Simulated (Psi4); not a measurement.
# CH5FOSn (SMILES C[O][SnH2][F]): SCAN/def2-TZVP (density fitting, core potential, sweep point 4)

Aim: the vertical singlet–triplet gap of CH5FOSn at SCAN/def2-TZVP (density fitting, core potential, sweep point 4), from 2 runs. 

The results are computed with Psi4 1.11.

4 further runs of the same task are left out: 4 set aside as unsound or not needed. Runs told in other sessions of the task aren't counted.

### Step 1. The system as given

The species is CH5FOSn (9 atoms), meant as a singlet with charge 0. SMILES: `C[O][SnH2][F]`. Geometry: relaxed at PBE0-D4/def2-TZVP. This is one conformer, not always the lowest.

Bond lengths: C1–O2 1.409 Å, O2–Sn3 1.945 Å, Sn3–F4 1.923 Å, C1–H5 1.093 Å, C1–H6 1.099 Å, C1–H7 1.096 Å, Sn3–H8 1.701 Å, Sn3–H9 1.692 Å. Some angles: C1–O2–Sn3 120.6°, O2–Sn3–F4 105.1°, O2–C1–H5 108.0°, O2–C1–H6 112.6°, O2–C1–H7 111.9°, O2–Sn3–H8 110.5°, O2–Sn3–H9 106.7°, F4–Sn3–H8 104.5°, F4–Sn3–H9 107.3°, H5–C1–H6 107.7°.

### Step 2. A single-point energy at SCAN/def2-TZVP (density fitting, core potential, sweep point 4)

job.py reads:

```python
import psi4

psi4.set_memory('1600 MB')
psi4.set_num_threads(1)
psi4.core.set_output_file('output.dat', False)

m = psi4.geometry("""
0 1
C      0.518500     1.372900     0.070100
O      0.868000     0.081800    -0.373800
Sn    -0.399500    -1.388400    -0.243800
F     -0.697400    -1.629400     1.640500
H      1.313300     2.060500    -0.231100
H     -0.420600     1.731700    -0.373400
H      0.422100     1.418200     1.160900
H     -1.916000    -0.924300    -0.859900
H      0.399900    -2.769100    -0.806400
units angstrom
symmetry c1
""")

options = {'basis': 'def2-TZVP', 'reference': 'rks', 'puream': True, 'scf_type': 'df', 'dft_radial_points': 99, 'dft_spherical_points': 590, 'd_convergence': 1e-05, 'e_convergence': 1e-05}
psi4.set_options(options)

result, w = psi4.energy("scan", return_wfn=True)
print(f'scan energy: {result:.10f} Eh')
for k, v in sorted(psi4.core.scalar_variables().items()):
    print(f'{k:45s} {v:18.10f}')
```

On the command line:

```bash
$ python job.py
```

output.dat, cut to the lines that bear on the results:

```text
[...]
    !!!  WARNING: ECP capability is in beta. Please check occupations closely.  !!!
[...]
  Running in c1 symmetry.
[...]
  Nuclear repulsion =  216.838885092592193
[...]
  Multiplicity = 1
[...]
  Nalpha       = 25
  Nbeta        = 25
[...]
    Number of basis functions: 173
[...]
 WARNING: Atomic UHF is not converging! Try casting from a smaller basis or call Rob at CCMST.
   -------------------------
[...]
   @DF-RKS iter   1:  -430.09185405014836   -1.26159e+00   6.32951e-03 DIIS/ADIIS
[...]
   @DF-RKS iter   9:  -430.58039537562604   -2.38072e-06   3.41095e-06 DIIS
[...]
    Orbital Energies [Eh]
    ---------------------
    Doubly Occupied:
       1A    -24.432185     2A    -18.942965     3A    -10.078427
       4A     -5.078640     5A     -3.413744     6A     -3.412146
       7A     -3.410934     8A     -1.098215     9A     -1.016768
      10A     -0.993956    11A     -0.990113    12A     -0.989263
      13A     -0.979152    14A     -0.933319    15A     -0.637632
      16A     -0.505587    17A     -0.416998    18A     -0.413223
      19A     -0.404618    20A     -0.362240    21A     -0.356452
      22A     -0.335776    23A     -0.313217    24A     -0.269528
      25A     -0.249324
[...]
  @DF-RKS Final Energy:  -430.58039537562604
   => Energetics <=
    Nuclear Repulsion Energy =            216.8388850925921929
    One-Electron Energy =               -1106.3654311518405393
    Two-Electron Energy =                 503.4282708896157601
    DFT Exchange-Correlation Energy =     -44.4821202059933967
    Empirical Dispersion Energy =           0.0000000000000000
    VV10 Nonlocal Energy =                  0.0000000000000000
    Total Energy =                       -430.5803953756260398
[...]
 Multipole Moments:
 ------------------------------------------------------------------------------------
     Multipole            Electronic (a.u.)      Nuclear  (a.u.)        Total (a.u.)
 ------------------------------------------------------------------------------------
 L = 1.  Multiply by 2.5417464519 to convert [e a0] to [Debye]
 Dipole X            :        -13.1331603           12.8185222           -0.3146381
 Dipole Y            :        -32.0201748           32.1197416            0.0995669
 Dipole Z            :        -14.0268391           13.1864052           -0.8404339
 Magnitude           :                                                    0.9029064
[...]
```

On the terminal:

```text
scan energy: -430.5803953756 Eh
CURRENT ENERGY                                   -430.5803953756
CURRENT REFERENCE ENERGY                         -430.5803953756
DD SOLVATION ENERGY                                 0.0000000000
DFT FUNCTIONAL TOTAL ENERGY                      -430.5803953756
DFT TOTAL ENERGY                                 -430.5803953756
DFT VV10 ENERGY                                     0.0000000000
DFT XC ENERGY                                     -44.4821202060
GRID ELECTRONS ALPHA                               25.0000009957
GRID ELECTRONS BETA                                25.0000009957
GRID ELECTRONS TOTAL                               50.0000019913
NUCLEAR REPULSION ENERGY                          216.8388850926
ONE-ELECTRON ENERGY                             -1106.3654311518
PCM POLARIZATION ENERGY                             0.0000000000
PE ENERGY                                           0.0000000000
SCF ITERATION ENERGY                             -430.5803953756
SCF ITERATIONS                                      9.0000000000
SCF TOTAL ENERGY                                 -430.5803953756
TWO-ELECTRON ENERGY                               503.4282708896
XC GRID RADIAL POINTS                              99.0000000000
XC GRID SPHERICAL POINTS                          590.0000000000
XC GRID TOTAL POINTS                           500653.0000000000
```

It took 47 s on 1 thread of Intel Xeon 6975P-C (Granite Rapids), shared host; peak memory 1.2 GiB.

### Step 3. The triplet

calc.py reads:

```python
import psi4

psi4.set_memory(1600000000)
psi4.set_num_threads(1)
psi4.set_output_file('output.dat', False)

molecule = psi4.geometry("""
0 3
C      0.518500     1.372900     0.070100
O      0.868000     0.081800    -0.373800
Sn    -0.399500    -1.388400    -0.243800
F     -0.697400    -1.629400     1.640500
H      1.313300     2.060500    -0.231100
H     -0.420600     1.731700    -0.373400
H      0.422100     1.418200     1.160900
H     -1.916000    -0.924300    -0.859900
H      0.399900    -2.769100    -0.806400
symmetry c1
""")

psi4.set_options({
    'basis': 'def2-TZVP',
    'reference': 'uks',
    'puream': True,
    'scf_type': 'df',
    'dft_radial_points': 99,
    'dft_spherical_points': 590,
    'd_convergence': 1e-05,
    'e_convergence': 1e-05,
    'maxiter': 100,
})

result = psi4.energy("scan")
print(f'scan energy: {result:.10f} Eh')
```

On the command line:

```bash
$ python calc.py
```

output.dat, cut to the lines that bear on the results:

```text
[...]
    !!!  WARNING: ECP capability is in beta. Please check occupations closely.  !!!
[...]
  Running in c1 symmetry.
[...]
  Nuclear repulsion =  216.838885092592193
[...]
  Multiplicity = 3
[...]
  Nalpha       = 26
  Nbeta        = 24
[...]
    Number of basis functions: 173
[...]
   @DF-UKS iter   1:  -429.89396180139551   -1.06370e+00   6.19993e-03 DIIS/ADIIS
[...]
   @DF-UKS iter  15:  -430.37855088412277   -4.58243e-06   5.61551e-06 DIIS
[...]
   @S^2 Observed:                2.010874042E+00
[...]
    Orbital Energies [Eh]
    ---------------------
    Alpha Occupied:
       1A    -24.415408     2A    -19.062151     3A    -10.128273
       4A     -5.049044     5A     -3.385435     6A     -3.381937
       7A     -3.379448     8A     -1.082585     9A     -1.076296
      10A     -0.966155    11A     -0.964234    12A     -0.961023
      13A     -0.959788    14A     -0.946364    15A     -0.698439
      16A     -0.536560    17A     -0.498598    18A     -0.470804
      19A     -0.441762    20A     -0.375151    21A     -0.349676
      22A     -0.345695    23A     -0.342885    24A     -0.319627
      25A     -0.301792    26A     -0.072746
    Alpha Virtual:
[...]
  @DF-UKS Final Energy:  -430.37855088412277
   => Energetics <=
    Nuclear Repulsion Energy =            216.8388850925921929
    One-Electron Energy =               -1105.7911803712318033
    Two-Electron Energy =                 503.0092183251401252
    DFT Exchange-Correlation Energy =     -44.4354739306232034
    Empirical Dispersion Energy =           0.0000000000000000
    VV10 Nonlocal Energy =                  0.0000000000000000
    Total Energy =                       -430.3785508841227738
  UHF NO Occupations:
  HONO-2 :   24  A 1.9973303
  HONO-1 :   25  A 1.0000000
[...]
 Multipole Moments:
 ------------------------------------------------------------------------------------
     Multipole            Electronic (a.u.)      Nuclear  (a.u.)        Total (a.u.)
 ------------------------------------------------------------------------------------
 L = 1.  Multiply by 2.5417464519 to convert [e a0] to [Debye]
 Dipole X            :        -12.4629134           12.8185222            0.3556088
 Dipole Y            :        -30.5797064           32.1197416            1.5400352
 Dipole Z            :        -13.7813821           13.1864052           -0.5949769
 Magnitude           :                                                    1.6888350
[...]
```

On the terminal:

```text
scan energy: -430.3785508841 Eh
```

Wall time 1.8 min (1 thread of Intel Xeon 6975P-C (Granite Rapids), shared host); peak memory 1.2 GiB.

### Step 4. Outcome

At SCAN/def2-TZVP (density fitting, core potential, sweep point 4):

```
                                        quantity          value
                           singlet: total energy  -430.58040 Eh
                          singlet: dipole moment         2.29 D
                            singlet: HOMO energy       -6.78 eV
                            singlet: LUMO energy       -1.24 eV
                          singlet: HOMO–LUMO gap        5.54 eV
                           triplet: total energy  -430.37855 Eh
                          triplet: dipole moment         4.29 D
     triplet: HOMO energy (highest over α and β)       -1.98 eV
                                   triplet: ⟨S²⟩          2.011
vertical energy of the triplet above the singlet       5.492 eV
```

In words: At this shape the triplet lies 5.49 eV (530 kJ/mol) above the singlet.
